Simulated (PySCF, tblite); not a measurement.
# C5H11AlSi: geometry, infrared bands and NMR shifts

Wanted: the infrared bands and NMR shifts of C5H11AlSi (`C=[CH][Al]1[CH2]C[SiH2][CH2]1`), by calculation.

The runs use tblite 0.8.0 and PySCF 2.14.0, with density-fitted response routines of our own; the level of theory stands in each step. All values are computed, except where a source is named. Atoms count from 0, in the outputs and in this text.

**1. The molecule as given**

18 atoms, charge 0, multiplicity 1; geometry from: force field or distance geometry start.

Bonds of the start (Å): C0–C1 1.35, C1–Al2 1.98, Al2–C3 2.02, C3–C4 1.46, C4–Si5 1.84, Si5–C6 1.90, C6–Al2 2.03, C0–H7 1.08, C0–H8 1.10, C1–H9 1.09, C3–H10 1.12, C3–H11 1.11, C4–H12 1.13, C4–H13 1.12, Si5–H14 1.48, Si5–H15 1.44, C6–H16 1.09, C6–H17 1.09.

**2. Geometry optimisation with GFN2-xTB**

The job: settings as JSON, then the geometry in Å.

```
{"job": {"kind": "relax", "xc": "GFN2-xTB", "basis": "xTB"}, "charge": 0, "multiplicity": 1}
C      2.622900    -1.538500     1.670400
C      1.994300    -1.104400     0.560900
Al     0.774300     0.452000     0.620900
C     -1.125800     0.141300     1.230500
C     -2.043100     0.382900     0.117500
Si    -1.186100     0.415600    -1.505400
C      0.372500     1.425900    -1.116000
H      3.280300    -2.392000     1.572200
H      2.470400    -1.046100     2.645500
H      2.184000    -1.642100    -0.362700
H     -1.297500     0.952800     1.986300
H     -1.238500    -0.808300     1.787000
H     -2.824700    -0.430100     0.077600
H     -2.646300     1.322900     0.194400
H     -0.658500    -0.904700    -1.913700
H     -1.915400     1.037500    -2.583500
H      1.155200     1.281500    -1.853800
H      0.073200     2.459900    -0.933800
```

Launch:

```sh
$ OMP_NUM_THREADS=1 python probes_run.py task.json out
```

This one command runs all jobs of the session in turn.

Standard output:

```text
step      E/eV     max force
  0    -516.31953    3.301
  1    -516.62076    1.399
  2    -516.72053    1.042
  3    -516.82139    0.786
  4    -516.86754    0.555
  5    -516.90539    0.434
  6    -516.92780    0.372
  7    -516.94478    0.299
  8    -516.95518    0.235
  9    -516.96316    0.208
 10    -516.96910    0.205
 11    -516.97313    0.158
 12    -516.97596    0.105
 13    -516.97822    0.120
 14    -516.98037    0.114
 15    -516.98264    0.099
 16    -516.98506    0.104
 17    -516.98746    0.137
 18    -516.98980    0.172
 19    -516.99234    0.163
 20    -516.99524    0.166
 21    -516.99835    0.140
 22    -517.00146    0.165
 23    -517.00446    0.147
 24    -517.00760    0.162
 25    -517.01120    0.186
 26    -517.01495    0.171
 27    -517.01846    0.127
 28    -517.02186    0.151
 29    -517.02532    0.177
 30    -517.02905    0.217
 31    -517.03332    0.204
 32    -517.03812    0.173
 33    -517.04353    0.180
 34    -517.04987    0.221
 35    -517.05706    0.255
 36    -517.06466    0.212
 37    -517.07160    0.222
 38    -517.07579    0.172
 39    -517.06944    0.391
 40    -517.08024    0.121
 41    -517.08185    0.112
 42    -517.08810    0.131
 43    -517.09068    0.134
 44    -517.09696    0.122
 45    -517.10013    0.112
 46    -517.10365    0.127
 47    -517.10645    0.129
 48    -517.10944    0.138
 49    -517.11234    0.177
 50    -517.11546    0.139
 51    -517.11807    0.159
 52    -517.12069    0.120
 53    -517.12252    0.083
 54    -517.12387    0.107
 55    -517.12555    0.112
 56    -517.12789    0.125
 57    -517.13058    0.125
 58    -517.13331    0.122
 59    -517.13611    0.138
 60    -517.13973    0.140
 61    -517.14459    0.174
 62    -517.14960    0.187
 63    -517.15366    0.153
 64    -517.15621    0.173
 65    -517.15767    0.220
 66    -517.16275    0.143
 67    -517.16670    0.099
 68    -517.17194    0.121
 69    -517.17473    0.133
 70    -517.17738    0.195
 71    -517.18186    0.191
 72    -517.18770    0.164
 73    -517.19161    0.174
 74    -517.19526    0.163
 75    -517.19774    0.190
 76    -517.20213    0.279
 77    -517.20589    0.108
 78    -517.20815    0.104
 79    -517.20977    0.108
 80    -517.21205    0.122
 81    -517.21474    0.122
 82    -517.21763    0.107
 83    -517.22018    0.104
 84    -517.22202    0.111
 85    -517.22374    0.143
 86    -517.22577    0.097
 87    -517.22866    0.091
 88    -517.23053    0.103
 89    -517.23231    0.073
 90    -517.23348    0.075
 91    -517.23430    0.069
 92    -517.23520    0.067
 93    -517.23628    0.074
 94    -517.23724    0.071
 95    -517.23806    0.069
 96    -517.23889    0.072
 97    -517.24002    0.073
 98    -517.24172    0.091
 99    -517.24359    0.101
100    -517.24511    0.098
101    -517.24670    0.113
102    -517.24851    0.100
103    -517.25226    0.083
104    -517.25509    0.094
105    -517.25772    0.102
106    -517.25910    0.090
107    -517.26025    0.072
108    -517.26181    0.076
109    -517.26403    0.120
110    -517.26595    0.114
111    -517.26737    0.071
112    -517.26824    0.052
113    -517.26874    0.048
114    -517.26913    0.046
115    -517.26953    0.051
116    -517.26987    0.047
117    -517.27018    0.037
118    -517.27050    0.038
119    -517.27082    0.042
120    -517.27110    0.034
121    -517.27126    0.018
122    -517.27134    0.017
123    -517.27139    0.014
124    -517.27144    0.016
125    -517.27149    0.014
126    -517.27153    0.015
127    -517.27157    0.014
128    -517.27160    0.011
129    -517.27162    0.009
```

Along the way: (not every step is listed)

```csv
step,energy from step 0 (eV),largest force (eV/Å)
0,0.0000,3.3005
1,-0.3012,1.3990
2,-0.4010,1.0419
3,-0.5019,0.7862
4,-0.5480,0.5548
5,-0.5859,0.4340
6,-0.6083,0.3725
7,-0.6253,0.2991
8,-0.6357,0.2350
19,-0.6728,0.1631
30,-0.7095,0.2171
41,-0.7623,0.1124
52,-0.8012,0.1202
63,-0.8341,0.1535
74,-0.8757,0.1630
85,-0.9042,0.1431
96,-0.9194,0.0718
107,-0.9407,0.0723
118,-0.9510,0.0381
124,-0.9519,0.0161
125,-0.9520,0.0145
126,-0.9520,0.0146
127,-0.9520,0.0137
128,-0.9521,0.0110
129,-0.9521,0.0088
```

Distances of close pairs at the start and the end, largest changes first:

```csv
bond,before (Å),after (Å),change (Å)
C3–C4,1.462,1.543,+0.080
C4–Si5,1.836,1.911,+0.075
C4–H12,1.128,1.092,-0.036
Al2–C6,2.031,2.002,-0.030
Si5–H15,1.443,1.472,+0.030
C4–H13,1.120,1.093,-0.026
C3–H10,1.122,1.097,-0.025
C0–H8,1.103,1.084,-0.019
```

The final coordinates are the input of the step that follows.

**3. Infrared spectrum with GFN2-xTB**

The job: settings as JSON, then the geometry in Å.

```
{"job": {"kind": "ir", "xc": "GFN2-xTB", "basis": "xTB"}, "charge": 0, "multiplicity": 1}
C      2.483539    -1.316790     2.017900
C      2.525563    -0.643724     0.866441
Al     0.787662    -0.092316     0.096995
C     -0.988568    -0.401245     0.994449
C     -1.942282     0.603967     0.315985
Si    -1.556433     0.735490    -1.550735
C      0.351444     0.848628    -1.614859
H      3.359909    -1.675608     2.544418
H      1.535337    -1.540497     2.492687
H      3.509887    -0.449491     0.435427
H     -1.051795    -0.299861     2.085333
H     -1.357263    -1.417434     0.784047
H     -2.986141     0.336827     0.494233
H     -1.796621     1.589334     0.766503
H     -2.024054    -0.483306    -2.235494
H     -2.253298     1.894074    -2.133523
H      0.736343     0.418678    -2.542140
H      0.658013     1.899592    -1.623603
```

Standard output:

```text
mode    cm-1     km/mol
  1      42.5      0.18
  2      71.2      0.58
  3      81.3      0.50
  4     131.5      0.93
  5     181.5     10.49
  6     187.2      0.88
  7     243.0     10.86
  8     302.4     10.05
  9     357.5      8.57
 10     421.9      2.10
 11     469.9     40.16
 12     505.0     13.07
 13     550.8     43.82
 14     580.3     92.43
 15     614.8     56.32
 16     671.0    151.54
 17     678.1     14.29
 18     695.1    210.30
 19     731.9    110.01
 20     769.2    164.78
 21     795.2    259.53
 22     882.4     32.37
 23     920.6     10.14
 24     953.7     32.29
 25     966.7     90.88
 26    1019.3      3.00
 27    1028.4     24.86
 28    1041.1     10.98
 29    1090.0      3.13
 30    1235.9      7.59
 31    1240.3      6.67
 32    1272.3      1.57
 33    1402.3      0.81
 34    1425.2      0.88
 35    1470.3      0.97
 36    1489.5      1.07
 37    1607.9     14.04
 38    2162.6    416.77
 39    2181.7    379.01
 40    2848.3     38.66
 41    2893.2     46.09
 42    2911.4     21.80
 43    2927.1     74.38
 44    2939.2     74.46
 45    2942.2     29.29
 46    2959.7     67.15
 47    3016.8     47.14
 48    3027.7     89.73
```

Which atoms move in the most intense modes:

```csv
cm⁻¹,km/mol,atoms
580,92.4,"C6 15 %, H14 14 %, H10 11 %"
671,151.5,"Al2 33 %, C1 14 %, C3 12 %"
695,210.3,"Al2 27 %, C6 21 %, H14 13 %, H15 13 %"
732,110.0,"Si5 21 %, C6 19 %, C4 16 %, H13 16 %"
769,164.8,"H14 43 %, H15 39 %"
795,259.5,"H12 19 %, C4 17 %, Si5 16 %, H13 13 %"
2163,416.8,H14 91 %
2182,379.0,H15 91 %
```

**4. Chemical shifts: PBE0/pcSseg-1**

Same as in step 3 but for these lines:

```diff
@@ -1,2 +1,2 @@
-{"job": {"kind": "ir", "xc": "GFN2-xTB", "basis": "xTB"}, "charge": 0, "multiplicity": 1}
+{"job": {"kind": "nmr", "xc": "PBE0", "basis": "pcSseg-1"}, "charge": 0, "multiplicity": 1}
 C      2.483539    -1.316790     2.017900
```

Method: GIAO PBE0/pcSseg-1 NMR shielding, non-relativistic, gas phase.

Standard output:

```text
coarse grid: 15504 points
cycle   1  E = -728.4007208926  dE =  4.091e-01  |g| = 5.883e-01  |ddm| = 3.795e+00
cycle   2  E = -728.3594059009  dE =  4.131e-02  |g| = 7.034e-01  |ddm| = 1.135e+00
cycle   3  E = -728.4931900019  dE = -1.338e-01  |g| = 5.198e-02  |ddm| = 6.895e-01
cycle   4  E = -728.4937698608  dE = -5.799e-04  |g| = 2.712e-02  |ddm| = 8.183e-02
cycle   5  E = -728.4939611416  dE = -1.913e-04  |g| = 7.182e-03  |ddm| = 2.654e-02
cycle   6  E = -728.4939723750  dE = -1.123e-05  |g| = 3.043e-03  |ddm| = 7.275e-03
cycle   7  E = -728.4939747694  dE = -2.394e-06  |g| = 3.717e-04  |ddm| = 2.627e-03
final grid: 138952 points
cycle   8  E = -728.5353604450  dE = -2.484e-05  |g| = 8.189e-03  |ddm| = 2.293e-02
cycle   9  E = -728.5353524400  dE =  8.005e-06  |g| = 9.892e-03  |ddm| = 1.604e-02
cycle  10  E = -728.5353783584  dE = -2.592e-05  |g| = 5.932e-04  |ddm| = 8.825e-03
cycle  11  E = -728.5353784345  dE = -7.605e-08  |g| = 2.080e-04  |ddm| = 7.131e-04
cycle  12  E = -728.5353784462  dE = -1.169e-08  |g| = 3.228e-05  |ddm| = 2.008e-04
cycle  13  E = -728.5353784464  dE = -1.939e-10  |g| = 1.389e-05  |ddm| = 4.660e-05
converged SCF energy = -728.5353784464

GIAO shielding tensors (ppm)
atom      isotropic    diamagn.    paramagn.     s11        s22        s33       span
  0 C       31.792     254.268    -222.476    -99.833     34.094    161.116    260.949
  1 C       32.376     259.656    -227.280    -88.865      7.791    178.201    267.066
  2 Al     277.518     798.970    -521.453    240.794    290.994    300.765     59.971
  3 C      180.132     252.709     -72.577    171.962    175.941    192.493     20.531
  4 C      177.534     251.312     -73.778    169.806    176.738    186.058     16.252
  5 Si     384.404     879.587    -495.183    333.436    388.052    431.724     98.288
  6 C      201.012     256.521     -55.509    183.523    201.533    217.980     34.457
  7 H       24.541      27.115      -2.574     21.856     24.123     27.643      5.787
  8 H       25.073      32.809      -7.736     21.834     23.650     29.734      7.900
  9 H       24.558      29.997      -5.439     21.485     25.045     27.145      5.659
 10 H       30.404      32.116      -1.711     24.657     28.915     37.641     12.985
 11 H       31.364      32.442      -1.078     26.205     29.455     38.433     12.228
 12 H       30.209      29.617       0.593     24.581     28.168     37.879     13.297
 13 H       31.197      31.473      -0.276     26.350     29.136     38.104     11.754
 14 H       27.573      29.486      -1.913     23.891     25.595     33.234      9.342
 15 H       27.037      28.713      -1.676     23.236     24.889     32.986      9.750
 16 H       31.928      30.763       1.164     26.565     28.369     40.850     14.285
 17 H       32.209      31.017       1.193     26.946     28.463     41.219     14.273
```

Run time: 85 s. Hardware: 1 thread of Intel Xeon at 2.50GHz, shared host; peak memory 0.85 GiB.

Shifts follow as δ = σ(reference) − σ, with reference shieldings (ppm) from runs at the same level and on the same kind of geometry: 1H TMS 31.72, 13C TMS 186.9, 29Si TMS 349.2, 27Al AlH4- 490.0. The references are single molecules in the gas phase. Shifts against hydride references such as AlH4− lie on their own scale. Atoms listed in one row are averaged.

```csv
atoms,environment,σ (ppm),δ (ppm)
C0,terminal =CH2 carbon,31.8,155.1
C1,alkene CH,32.4,154.5
C4,sp3 CH2 bonded to Si,177.5,9.4
C3,sp3 CH2 bonded to Al,180.1,6.8
C6,sp3 CH2 bonded to Al and Si,201.0,-14.1
H7,hydrogen on a terminal =CH2 carbon,24.54,7.18
H9,hydrogen on an alkene CH,24.56,7.16
H8,hydrogen on a terminal =CH2 carbon,25.07,6.64
"H14, H15","hydrogen on a silicon bonded to 2 C, in a 5-membered ring",27.31,4.41
"H12, H13",hydrogen on an sp3 CH2 bonded to Si,30.70,1.01
"H10, H11",hydrogen on an sp3 CH2 bonded to Al,30.88,0.83
"H16, H17",hydrogen on an sp3 CH2 bonded to Al and Si,32.07,-0.35
Al2,"aluminium bonded to 3 C, in a 5-membered ring",277.5,212.4
Si5,"silicon bonded to 2 C, 2 H, in a 5-membered ring",384.4,-35.2
```

Charges from the same density, by scheme (e):

```csv
atoms,Mulliken,IAO,Hirshfeld,ESP fit
C0,-0.16,-0.25,-0.08,-0.15
C1,-0.53,-0.48,-0.20,-0.59
Al2,1.05,0.96,0.54,0.80
C3,-0.62,-0.60,-0.22,-0.12
C4,-0.52,-0.53,-0.17,-0.30
Si5,0.63,0.74,0.32,0.62
C6,-0.92,-0.89,-0.31,-0.73
```

Mayer bond orders: C0–C1 1.93, C1–Al2 0.87, Al2–C3 0.85, C3–C4 1.00, C4–Si5 0.91, Si5–C6 0.94, C6–Al2 0.83.

Ring of atoms Al2, C3, C4, Si5, C6: NICS(0) -2.4, NICS(1) -2.5, NICS(1)zz -0.2 ppm.

**5. What came out**

```
                                 quantity                                          value
strongest single infrared mode (GFN2-xTB)                          2163 cm⁻¹, 417 km/mol
             zero-point energy (GFN2-xTB)                                  84.3 kcal/mol
   13C shifts against TMS (PBE0/pcSseg-1)              155.1, 154.5, 9.4, 6.8, -14.1 ppm
    1H shifts against TMS (PBE0/pcSseg-1)  7.18, 7.16, 6.64, 4.41, 1.01, 0.83, -0.35 ppm
27Al shifts against AlH4- (PBE0/pcSseg-1)                                      212.4 ppm
  29Si shifts against TMS (PBE0/pcSseg-1)                                      -35.2 ppm
```

Relaxing lowered the energy by 0.952 eV in 129 steps; the bonded pair that moved most is C3–C4, from 1.462 to 1.543 Å. All 48 modes are real, so the xTB geometry is a minimum. The strongest single mode, at 2163 cm⁻¹, moves mainly H14. GFN2-xTB is a fitted tight-binding method: band positions and strengths are rough. Its intensities can rank the bands wrongly. C0 (terminal =CH2 carbon) lies farthest downfield among carbon, at 155.1 ppm; as expected for a trigonal carbon in a double bond.
